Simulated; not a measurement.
# CsCaH3: a trial structure relaxed, part 2 of 4

Where does CsCaH3 go from the start given, CeGa3Cu type (I4mm, No. 107)?

DFT PBE, scalar-relativistic, plane waves, PAW.

**3. Rough relaxation on the coarse mesh**

input.yaml reads:

```yaml
crystal:
  lattice:
    - [-2.1487703638, 2.1487703638, 5.2785901667]
    - [2.1487703638, -2.1487703638, 5.2785901667]
    - [2.1487703638, 2.1487703638, -5.2785901667]
  atoms:
    - { symbol: Cs, position: [0.1365, 0.1365, 0.0] }
    - { symbol: Ca, position: [0.5221, 0.5221, 0.0] }
    - { symbol: H, position: [0.8858, 0.3858, 0.5] }
    - { symbol: H, position: [0.3858, 0.8858, 0.5] }
    - { symbol: H, position: [0.7504, 0.7504, 0.0] }
basis:
  ecutwfc: 420
kpoints:
  mp_grid: { grid: [6, 6, 6] }
hamiltonian:
  xc: pbe
scf:
  occupations: { method: gaussian, width: 0.1 }
  lower_state_search: "off"
output:
  forces: true
  stress: true
  eigenvalues: true
relax:
  adjacent_minimum: "off"
  f_tol: 0.04
  max_steps: 70
  cell: { stress_tol: 0.4 }
```

On the command line:

```console
$ dft run input.yaml --threads 1 --pin off --max-ram 2560MiB --backend cpu --events-out ev --progress --plain --runs-dir out
```

Output:

```text
Warning: RAYON_NUM_THREADS=1 ignored (pool sized by the plan → 1); use --threads N
basis.fft_grid_basis auto: the FFT boxes are laid along the combinations [[1, 0, 1], [0, 1, 1], [0, 0, 1]] of the cell's own vectors, 4.298, 4.298 and 6.091 Å long. The dense box has 30×30×45 points. Along the cell's own vectors, as sized, it would have 45×45×45, 2.25 times as many. Of the 8 symmetry operations that the crystal satisfies within crystal.symmetry.tolerance (time reversal apart; of a slab, those that keep its plane) the dense box along the cell's own vectors carries 8, and the one as laid loses 6 of those. basis.fft_grid_basis: typed keeps the cell's own vectors: state it where this run's energies or levels are differenced outside the engine with another run's, or held beside a run that keeps those vectors.
Engine: dft, aarch64-unknown-linux-gnu
Pseudopotentials: kind: paw
Pseudopotential: Cs, paw, valence charge 9, recommended cutoff 420 eV (normal), Cs.paw
Pseudopotential: Ca, paw, valence charge 10, recommended cutoff 420 eV (normal), Ca.paw
Pseudopotential: H, paw, valence charge 1, recommended cutoff 420 eV (normal), H.paw
Functional definition: PBE
  parameter kappa = 0.804
  parameter beta = 0.06672455060314922
  exchange = pbe_x(kappa = kappa, mu = beta*pi^2/3)
  correlation = pbe_c(beta = beta)
Crystal: 5 atoms, lattice volume = 97.490 Å³
Basis set: ecut = 420 eV, 1897 PW (Γ), FFT grids on a1+a3, a2+a3, a3, exchange–correlation on 60×60×90 points (8 copies of the dense FFT grid, shifted against one another)
Bands: 16, of which v1, the nominal top of the filled ones, is band 11 counted from 1 (10 counted from 0)
Symmetry: 8 space group operations
Space group: I4mm (ITA 107), of the structure as read, at distance tolerance 4.6e-5 Å
k-points: 30 of 216 (time reversal used)
Non-local potential: Cs, projectors of the file, l = 0: 3, l = 1: 2, l = 2: 2, l = 3: 2
Non-local potential: Ca, projectors of the file, l = 0: 3, l = 1: 2, l = 2: 2
Non-local potential: H, projectors of the file, l = 0: 2, l = 1: 1
PAW form: soft (Blöchl's): semilocal exchange-correlation on the pseudo side does not see the compensation charge
PAW one-centre angular grid: Cs, 194 points (default); XC on 64 Gauss nodes
PAW one-centre angular grid: Ca, 110 points (default); XC on 64 Gauss nodes
PAW one-centre angular grid: H, 110 points (default); XC on 64 Gauss nodes
Initial density: superposition of atomic densities (neutral atoms: chi_scale 0, normalization atom), corrected by the library's trained network
Initial wavefunctions: pseudopotential atomic-orbital guess
Functional: x = pbe(κ = 0.804, μ = 0.2195149727645171), c = pbe(β = 0.06672455060314922)
SCF iter   1: F=—  HF=-7533.757744 eV  |F-HF|=—  |Δ(HF+E_count)|=         —  Δρ=3.37e-3  dr2=2.38e-2  ethr=1.77e-3  ⟨swp⟩=7.2  Hψ=3155  notcnv=0
preconditioner: auto → none  [insulator: Δε(μ)=1.502 eV  Ē_g=8.372 eV  σ=0.100 eV  W_gap=1.00  n_scr=14 (ndim 8)  ℏωp=13.0 eV  f_vac=0.000  D(μ)=0.00/eV (n_scr^D=0)  ε∞_Penn≈3.4]
SCF iter   2: F=—  HF=-7533.757158 eV  |F-HF|=—  |Δ(HF+E_count)|=   5.86e-4  Δρ=2.11e-3  dr2=8.97e-3  ethr=1.08e-4  ⟨swp⟩=2.5  Hψ=887  notcnv=0  defer=3
SCF iter   3: F=—  HF=-7533.755133 eV  |F-HF|=—  |Δ(HF+E_count)|=   2.03e-3  Δρ=6.79e-4  dr2=3.00e-4  ethr=4.08e-5  ⟨swp⟩=2.0  Hψ=546  notcnv=0  defer=9
SCF iter   4: F=—  HF=-7533.755500 eV  |F-HF|=—  |Δ(HF+E_count)|=   3.66e-4  Δρ=1.71e-4  dr2=3.39e-5  ethr=1.36e-6  ⟨swp⟩=2.0  Hψ=725  notcnv=0  defer=9
SCF iter   5: F=—  HF=-7533.755523 eV  |F-HF|=—  |Δ(HF+E_count)|=   2.32e-5  Δρ=5.38e-5  dr2=3.46e-6  ethr=1.54e-7  ⟨swp⟩=2.0  Hψ=717  notcnv=0  defer=7
SCF iter   6: F=—  HF=-7533.755524 eV  |F-HF|=—  |Δ(HF+E_count)|=   1.07e-6  Δρ=1.24e-5  dr2=1.39e-7  ethr=1.57e-8  ⟨swp⟩=2.0  Hψ=728  notcnv=0  defer=7
SCF iter   7: F=-7533.755524 eV  HF=-7533.755524 eV  |F-HF|=2.35e-9  |Δ(HF+E_count)|=   1.46e-7  Δρ=3.30e-6  dr2=1.31e-8  ethr=4.55e-10  ⟨swp⟩=8.3  Hψ=2520  notcnv=0
SCF 1 converged in 7 iterations: F = -7533.755524 eV  dr2 = 1.31e-8
relax step   1: F+E_penalty+E_count = -7533.75552399 eV  Δ(F+E_penalty+E_count) = +0.000e0 eV  max|allowed force component| = 2.379e0 eV/Å  Δτ_max = 0.0000 Å  P = -1.077 GPa  Ω = 97.490 Å³  (7 SCF iters, dr2 threshold 1.00e-7 eV, accepted)
Crystal: 5 atoms, lattice volume = 96.550 Å³
Basis set: ecut = 420 eV, 1873 PW (Γ), FFT grids on a1+a3, a2+a3, a3, exchange–correlation on 60×60×90 points (8 copies of the dense FFT grid, shifted against one another)
Initial density: handed on by an earlier stage of this run
Initial wavefunctions: those handed on with the density
iter 1 solved again at ethr=2.11e-4 eV; its pass at ethr=3.10e-3 eV (dr2=4.65e-2 eV) is discarded
SCF iter   1: F=—  HF=-7534.848421 eV  |F-HF|=—  |Δ(HF+E_count)|=         —  Δρ=9.00e-3  dr2=4.44e-2  ethr=2.11e-4  ⟨swp⟩=1.0  Hψ=3833  notcnv=0
preconditioner: auto → none  [insulator: Δε(μ)=1.959 eV  Ē_g=8.622 eV  σ=0.100 eV  W_gap=1.00  n_scr=14 (ndim 8)  ℏωp=13.1 eV  f_vac=0.000  D(μ)=0.00/eV (n_scr^D=0)  ε∞_Penn≈3.3]
SCF iter   2: F=—  HF=-7534.842911 eV  |F-HF|=—  |Δ(HF+E_count)|=   5.51e-3  Δρ=3.61e-3  dr2=5.93e-3  ethr=2.02e-4  ⟨swp⟩=2.0  Hψ=549  notcnv=0
SCF iter   3: F=—  HF=-7534.843811 eV  |F-HF|=—  |Δ(HF+E_count)|=   9.00e-4  Δρ=7.71e-4  dr2=2.91e-4  ethr=2.70e-5  ⟨swp⟩=2.1  Hψ=583  notcnv=0
SCF iter   4: F=—  HF=-7534.843922 eV  |F-HF|=—  |Δ(HF+E_count)|=   1.11e-4  Δρ=2.05e-4  dr2=3.71e-5  ethr=1.32e-6  ⟨swp⟩=2.0  Hψ=751  notcnv=0
SCF iter   5: F=—  HF=-7534.843927 eV  |F-HF|=—  |Δ(HF+E_count)|=   4.66e-6  Δρ=5.64e-5  dr2=2.63e-6  ethr=1.68e-7  ⟨swp⟩=2.6  Hψ=755  notcnv=0
SCF iter   6: F=-7534.843929 eV  HF=-7534.843929 eV  |F-HF|=8.97e-8  |Δ(HF+E_count)|=   2.02e-6  Δρ=1.16e-5  dr2=1.11e-7  ethr=2.27e-9  ⟨swp⟩=7.0  Hψ=2554  notcnv=0
SCF 2 converged in 6 iterations: F = -7534.843929 eV  dr2 = 1.11e-7
relax step   2: F+E_penalty+E_count = -7534.84392886 eV  Δ(F+E_penalty+E_count) = -1.088e0 eV  max|allowed force component| = 1.456e0 eV/Å  Δτ_max = 0.1960 Å  P = -0.582 GPa  Ω = 96.550 Å³  energy of the carried Pulay correction = +3.089e-4 eV  (6 SCF iters, dr2 threshold 5.00e-7 eV, accepted)
Crystal: 5 atoms, lattice volume = 96.006 Å³
Basis set: ecut = 420 eV, 1865 PW (Γ), FFT grids on a1+a3, a2+a3, a3, exchange–correlation on 60×60×90 points (8 copies of the dense FFT grid, shifted against one another)
iter 1 solved again at ethr=2.24e-4 eV; its pass at ethr=3.10e-3 eV (dr2=4.93e-2 eV) is discarded
SCF iter   1: F=—  HF=-7535.521560 eV  |F-HF|=—  |Δ(HF+E_count)|=         —  Δρ=8.43e-3  dr2=4.80e-2  ethr=2.24e-4  ⟨swp⟩=1.0  Hψ=3554  notcnv=0
preconditioner: auto → none  [insulator: Δε(μ)=2.371 eV  Ē_g=8.787 eV  σ=0.100 eV  W_gap=1.00  n_scr=14 (ndim 8)  ℏωp=13.1 eV  f_vac=0.000  D(μ)=0.00/eV (n_scr^D=0)  ε∞_Penn≈3.2]
SCF iter   2: F=—  HF=-7535.514384 eV  |F-HF|=—  |Δ(HF+E_count)|=   7.18e-3  Δρ=3.64e-3  dr2=6.73e-3  ethr=2.18e-4  ⟨swp⟩=2.0  Hψ=677  notcnv=0
SCF iter   3: F=—  HF=-7535.514667 eV  |F-HF|=—  |Δ(HF+E_count)|=   2.82e-4  Δρ=1.02e-3  dr2=9.40e-4  ethr=3.06e-5  ⟨swp⟩=2.8  Hψ=772  notcnv=0
SCF iter   4: F=—  HF=-7535.514519 eV  |F-HF|=—  |Δ(HF+E_count)|=   1.48e-4  Δρ=2.55e-4  dr2=2.39e-5  ethr=4.27e-6  ⟨swp⟩=2.4  Hψ=745  notcnv=0
SCF iter   5: F=—  HF=-7535.514552 eV  |F-HF|=—  |Δ(HF+E_count)|=   3.27e-5  Δρ=3.91e-5  dr2=9.60e-7  ethr=1.09e-7  ⟨swp⟩=2.8  Hψ=801  notcnv=0
SCF iter   6: F=-7535.514553 eV  HF=-7535.514553 eV  |F-HF|=5.03e-8  |Δ(HF+E_count)|=   1.03e-6  Δρ=7.49e-6  dr2=4.19e-8  ethr=2.27e-9  ⟨swp⟩=6.9  Hψ=2468  notcnv=0
SCF 3 converged in 6 iterations: F = -7535.514553 eV  dr2 = 4.19e-8
relax step   3: F+E_penalty+E_count = -7535.51455271 eV  Δ(F+E_penalty+E_count) = -6.706e-1 eV  max|allowed force component| = 1.104e0 eV/Å  Δτ_max = 0.1950 Å  P = +0.433 GPa  Ω = 96.006 Å³  energy of the carried Pulay correction = +4.888e-4 eV  (6 SCF iters, dr2 threshold 5.00e-7 eV, accepted)
[... from here on, the SCF cycles and remarks between the steps are left out ...]
relax step   4: F+E_penalty+E_count = -7535.84521318 eV  Δ(F+E_penalty+E_count) = -3.307e-1 eV  max|allowed force component| = 7.209e-1 eV/Å  Δτ_max = 0.1962 Å  P = +1.158 GPa  Ω = 97.352 Å³  energy of the carried Pulay correction = +4.515e-5 eV  (6 SCF iters, dr2 threshold 5.00e-7 eV, accepted)
relax step   5: F+E_penalty+E_count = -7536.06933478 eV  Δ(F+E_penalty+E_count) = -2.241e-1 eV  max|allowed force component| = 2.997e-1 eV/Å  Δτ_max = 0.1955 Å  P = +1.372 GPa  Ω = 101.177 Å³  energy of the carried Pulay correction = -1.183e-3 eV  (6 SCF iters, dr2 threshold 5.00e-7 eV, accepted)
relax step   6: F+E_penalty+E_count = -7536.24814536 eV  Δ(F+E_penalty+E_count) = -1.788e-1 eV  max|allowed force component| = 1.393e-1 eV/Å  Δτ_max = 0.1935 Å  P = +1.065 GPa  Ω = 107.825 Å³  energy of the carried Pulay correction = -3.210e-3 eV  (6 SCF iters, dr2 threshold 5.00e-7 eV, accepted)
relax step   7: F+E_penalty+E_count = -7536.34040402 eV  Δ(F+E_penalty+E_count) = -9.226e-2 eV  max|allowed force component| = 1.384e-1 eV/Å  Δτ_max = 0.1170 Å  P = +0.582 GPa  Ω = 114.167 Å³  energy of the carried Pulay correction = -5.026e-3 eV  (6 SCF iters, dr2 threshold 5.00e-7 eV, accepted)
relax step   8: F+E_penalty+E_count = -7536.38815813 eV  Δ(F+E_penalty+E_count) = -4.775e-2 eV  max|allowed force component| = 1.276e-1 eV/Å  Δτ_max = 0.0999 Å  P = +0.339 GPa  Ω = 119.990 Å³  energy of the carried Pulay correction = -6.600e-3 eV  (6 SCF iters, dr2 threshold 5.00e-7 eV, accepted)
relax step   9: F+E_penalty+E_count = -7536.41583673 eV  Δ(F+E_penalty+E_count) = -2.768e-2 eV  max|allowed force component| = 6.234e-2 eV/Å  Δτ_max = 0.0389 Å  P = +0.266 GPa  Ω = 124.459 Å³  energy of the carried Pulay correction = -7.753e-3 eV  (5 SCF iters, dr2 threshold 5.00e-7 eV, accepted)
relax step  10: F+E_penalty+E_count = -7536.42307960 eV  Δ(F+E_penalty+E_count) = -7.243e-3 eV  max|allowed force component| = 2.000e-2 eV/Å  Δτ_max = 0.0690 Å  P = +0.053 GPa  Ω = 130.058 Å³  energy of the carried Pulay correction = -9.136e-3 eV  (6 SCF iters, dr2 threshold 5.00e-7 eV, accepted)
relax step  11: F+E_penalty+E_count = -7536.46267371 eV  Δ(F+E_penalty+E_count) = -3.959e-2 eV  max|allowed force component| = 7.491e-3 eV/Å  Δτ_max = 0.0000 Å  P = +0.301 GPa  Ω = 130.058 Å³  stress off target by 5.17e-1 GPa  SCF on the basis re-selected at this cell (its energy is not comparable with the rows above)  (5 SCF iters)
relax step  12: F+E_penalty+E_count = -7536.47450522 eV  Δ(F+E_penalty+E_count) = -1.183e-2 eV  max|allowed force component| = 3.584e-2 eV/Å  Δτ_max = 0.0546 Å  P = +0.110 GPa  Ω = 136.188 Å³  energy of the carried Pulay correction = -1.790e-3 eV  (6 SCF iters, dr2 threshold 5.00e-7 eV, accepted)
relax step  13: F+E_penalty+E_count = -7536.48134323 eV  Δ(F+E_penalty+E_count) = -6.838e-3 eV  max|allowed force component| = 3.862e-2 eV/Å  Δτ_max = 0.0557 Å  P = +0.045 GPa  Ω = 141.938 Å³  energy of the carried Pulay correction = -3.804e-3 eV  (8 SCF iters, accepted)
relax step  14: F+E_penalty+E_count = -7536.48430794 eV  Δ(F+E_penalty+E_count) = -2.965e-3 eV  max|allowed force component| = 1.923e-2 eV/Å  Δτ_max = 0.0500 Å  P = +0.085 GPa  Ω = 146.967 Å³  energy of the carried Pulay correction = -5.858e-3 eV  (7 SCF iters, accepted)
relax step  15: F+E_penalty+E_count = -7536.48409264 eV  Δ(F+E_penalty+E_count) = +2.153e-4 eV  max|allowed force component| = 1.938e-2 eV/Å  Δτ_max = 0.0244 Å  P = +0.024 GPa  Ω = 151.548 Å³  energy of the carried Pulay correction = -7.978e-3 eV  (7 SCF iters, accepted)
Basis set: ecut = 420 eV, 3009 PW (Γ), FFT grids on a1+a3, a2+a3, a3, exchange–correlation on 60×60×120 points (8 copies of the dense FFT grid, shifted against one another)
iter 1 solved again at ethr=2.75e-7 eV; its pass at ethr=3.10e-3 eV (dr2=6.06e-5 eV) is discarded
SCF iter   1: F=—  HF=-7536.491499 eV  |F-HF|=—  |Δ(HF+E_count)|=         —  Δρ=4.82e-4  dr2=3.55e-5  ethr=2.75e-7  ⟨swp⟩=3.0  Hψ=4816  notcnv=0
preconditioner: auto → Resta (q_TF=auto, 1.978 Å⁻¹)  ε∞=2.4  [insulator: Δε(μ)=2.720 eV  Ē_g=8.694 eV  σ=0.100 eV  W_gap=1.00  n_scr=20 (ndim 8)  ℏωp=10.4 eV  f_vac=0.275  D(μ)=0.00/eV (n_scr^D=0)  ε∞_Penn≈2.4]
SCF iter   2: F=—  HF=-7536.494115 eV  |F-HF|=—  |Δ(HF+E_count)|=   2.62e-3  Δρ=2.54e-4  dr2=9.93e-6  ethr=1.61e-7  ⟨swp⟩=2.2  Hψ=702  notcnv=0
SCF iter   3: F=—  HF=-7536.495448 eV  |F-HF|=—  |Δ(HF+E_count)|=   1.33e-3  Δρ=6.21e-5  dr2=7.80e-7  ethr=4.51e-8  ⟨swp⟩=2.0  Hψ=661  notcnv=0
SCF iter   4: F=—  HF=-7536.495513 eV  |F-HF|=—  |Δ(HF+E_count)|=   6.53e-5  Δρ=7.18e-6  dr2=7.17e-8  ethr=3.54e-9  ⟨swp⟩=2.0  Hψ=705  notcnv=0
SCF iter   5: F=—  HF=-7536.495514 eV  |F-HF|=—  |Δ(HF+E_count)|=   4.85e-7  Δρ=1.78e-6  dr2=1.18e-8  ethr=3.26e-10  ⟨swp⟩=2.0  Hψ=750  notcnv=0
SCF iter   6: F=-7536.495514 eV  HF=-7536.495514 eV  |F-HF|=4.53e-10  |Δ(HF+E_count)|=   3.81e-9  Δρ=6.16e-7  dr2=2.68e-9  ethr=1.45e-11  ⟨swp⟩=6.1  Hψ=2326  notcnv=0
SCF 16 converged in 6 iterations: F = -7536.495514 eV  dr2 = 2.68e-9
relax step  16: F+E_penalty+E_count = -7536.49551383 eV  Δ(F+E_penalty+E_count) = -1.142e-2 eV  max|allowed force component| = 1.893e-2 eV/Å  Δτ_max = 0.0000 Å  P = +0.038 GPa  Ω = 151.548 Å³  stress off target by 1.42e-1 GPa  SCF on the basis re-selected at this cell (its energy is not comparable with the rows above)  (6 SCF iters)
basis re-selected at this cell: Δ(F+E_penalty+E_count) = -1.142e-2 eV, ΔP = +0.014 GPa vs the last step (what re-selecting the basis moved, of the pressure what is left beyond the Pulay correction that the steps carried, after the strain that the cell walked since its last selection, with what the two solves' SCF thresholds leave and, on support functions, any second-order correction that the steps lacked; it is no measure of the basis error at this ecutwfc). The dense FFT grid was sized anew with the basis: this SCF ran on 30×30×60 points, the steps before it on 30×30×50, so part of this shift can come from that change (see relax.cell in the input reference). This SCF's stress stands 1.42e-1 GPa from its target on what of the cell is left free (relax.cell.stress_tol is 4.00e-1 GPa) and its largest allowed force component is 1.89e-2 eV/Å (relax.f_tol is 4.00e-2 eV/Å): within both
SCF converged after 6 iterations
Free energy (F): -7536.495514 eV
Harris-Foulkes:  -7536.495514 eV  (|F-HF|=4.53e-10)
Internal energy: -7536.495514 eV  (E = F + TS)
E sigma→0 (E₀):  -7536.495514 eV
Fermi energy:    2.029802 eV
--- Per-component energies (eV) ---
  E_band       = -276.630307
  E_kinetic    = 459.965566
  E_local      = -1656.454094  (includes V_loc(G=0)·N_el)
  E_nonlocal   = 97.737624
  E_hartree    = 620.862319
  E_xc         = -338.754482
  E_vxc        = -332.665774  (∫ρ·V_xc dr)
  E_paw        = -5926.397678  (= ΣΔE_a)
  E_vpaw       = -86.933358  (= ΣTr[D̂ρ^β])
  E_aug_tail   = -0.003461  (compensation charges beyond the density's cutoff)
  E_ewald      = -793.451307
  E_smearing   = -0.000000  (= −TS)
  E_closure    = -0.000000  (closes the sum)
  Σ components = -7536.495514   (vs F -7536.495514, Δ=0.00e0)
--- Forces (eV/Å), atoms counted from 1 ---
  atom   1  Cs    -0.00000000     0.00000000    -0.00183096
  atom   2  Ca    -0.00000000     0.00000000    -0.01191456
  atom   3  H     -0.00000000     0.00000000    -0.00258782
  atom   4  H     -0.00000000     0.00000000    -0.00258782
  atom   5  H      0.00000000    -0.00000000     0.01893076
  max |Σ_I F_I| component: 9.61e-6 eV/Å
--- Stress (GPa, compression-positive) ---
       -0.013721       0.000000       0.000000
        0.000000      -0.013721       0.000000
        0.000000       0.000000       0.141621
  P = ⅓ Tr σ = 0.0381 GPa (0.381 kbar)
--- Band table (eV; the first three rows and the last of 30) ---
  k-point 0: bands = ["-38.5628", "-20.0501", "-19.6745", "-19.5184", "-19.5184", "-7.0299", "-6.6587", "-6.6587", "-1.6362", "-0.0309", "0.0534", "3.8233", "5.6226", "5.9925", "6.0758", "6.0758"]
  k-point 1: bands = ["-38.5623", "-20.0345", "-19.6778", "-19.5266", "-19.5240", "-6.9917", "-6.8017", "-6.7635", "-1.2317", "0.1241", "0.2397", "3.9808", "5.3134", "5.4729", "5.6871", "6.2805"]
  k-point 2: bands = ["-38.5612", "-20.0019", "-19.6809", "-19.5429", "-19.5402", "-6.9996", "-6.9610", "-6.9148", "-0.3578", "0.2469", "0.2606", "4.2002", "5.0561", "5.2380", "5.4274", "5.9805"]
  k-point 29: bands = ["-38.5628", "-20.0505", "-19.6741", "-19.5184", "-19.5184", "-7.0352", "-6.6587", "-6.6587", "-1.5471", "-0.0929", "0.0507", "3.4116", "5.6959", "6.0087", "6.0087", "6.5283"]
--- Relaxed structure (14 steps of the walk, 14 accepted, 2 SCFs on fresh bases) ---
  F+E_penalty+E_count = -7536.49551383 eV   max|allowed force component| = 1.893e-2 eV/Å   (the final SCF, on the basis selected at the relaxed cell)
  cell:  # Å, volume = 151.5481 Å³
    - [-2.2369436166531957, 2.236943616653196, 7.571474449146887]
    - [2.2369436166531966, -2.236943616653196, 7.571474449146887]
    - [2.2369436166531957, 2.236943616653196, -7.571474449146887]
  atoms:
    - { symbol: Cs, position: [0.12801867282390697, 0.12801867282390697, -2.4407310123089864e-19] }
    - { symbol: Ca, position: [0.4792058022406389, 0.47920580224063886, -6.233653084017e-18] }
    - { symbol: H, position: [0.9743453104546742, 0.4743453104546741, 0.5000000000000001] }
    - { symbol: H, position: [0.47434531045467404, 0.9743453104546741, 0.5] }
    - { symbol: H, position: [0.6246849040261057, 0.6246849040261057, -4.14399443527717e-17] }
```

Wall time 92 s (1 thread of Arm Neoverse V2, shared host); peak memory 0.39 GiB.

Relaxation path:

```
step  energy from step 1 (eV/cell)  largest force component (eV/Å)  pressure (GPa)  volume (Å³)
   1                        0.0000                          2.3795           -1.08        97.49
   2                       -1.0884                          1.4555           -0.58        96.55
   3                       -1.7590                          1.1037            0.43        96.01
   4                       -2.0897                          0.7209            1.16        97.35
   5                       -2.3138                          0.2997            1.37       101.18
   6                       -2.4926                          0.1393            1.07       107.82
   7                       -2.5849                          0.1384            0.58       114.17
   8                       -2.6326                          0.1276            0.34       119.99
   9                       -2.6603                          0.0623            0.27       124.46
  10                       -2.6676                          0.0200            0.05       130.06
  11                       -2.7072                          0.0075            0.30       130.06
  12                       -2.7190                          0.0358            0.11       136.19
  13                       -2.7258                          0.0386            0.04       141.94
  14                       -2.7288                          0.0192            0.09       146.97
  15                       -2.7286                          0.0194            0.02       151.55
  16                       -2.7400                          0.0189            0.04       151.55
```

Step 1 is the start. Steps 11, 16 each repeat the geometry before them on a plane-wave basis chosen anew, so the energy can jump there without any move.

Lengths and angles in the start's conventional setting:

|  | before | after | change |
| --- | --- | --- | --- |
| a (Å) | 4.298 | 4.474 | +4.1 % |
| b (Å) | 4.298 | 4.474 | +4.1 % |
| c (Å) | 10.557 | 15.143 | +43.4 % |
| volume (Å³/atom) | 19.50 | 30.31 | +55.5 % |
| shortest distance (Å) | 2.410 | 2.203 | -8.6 % |
| space group (0.01 Å) | I4mm | I4mm | same |

The run keeps the 8 symmetry operations of the start, so it could not have lowered the symmetry.

[end of part 2 of 4]
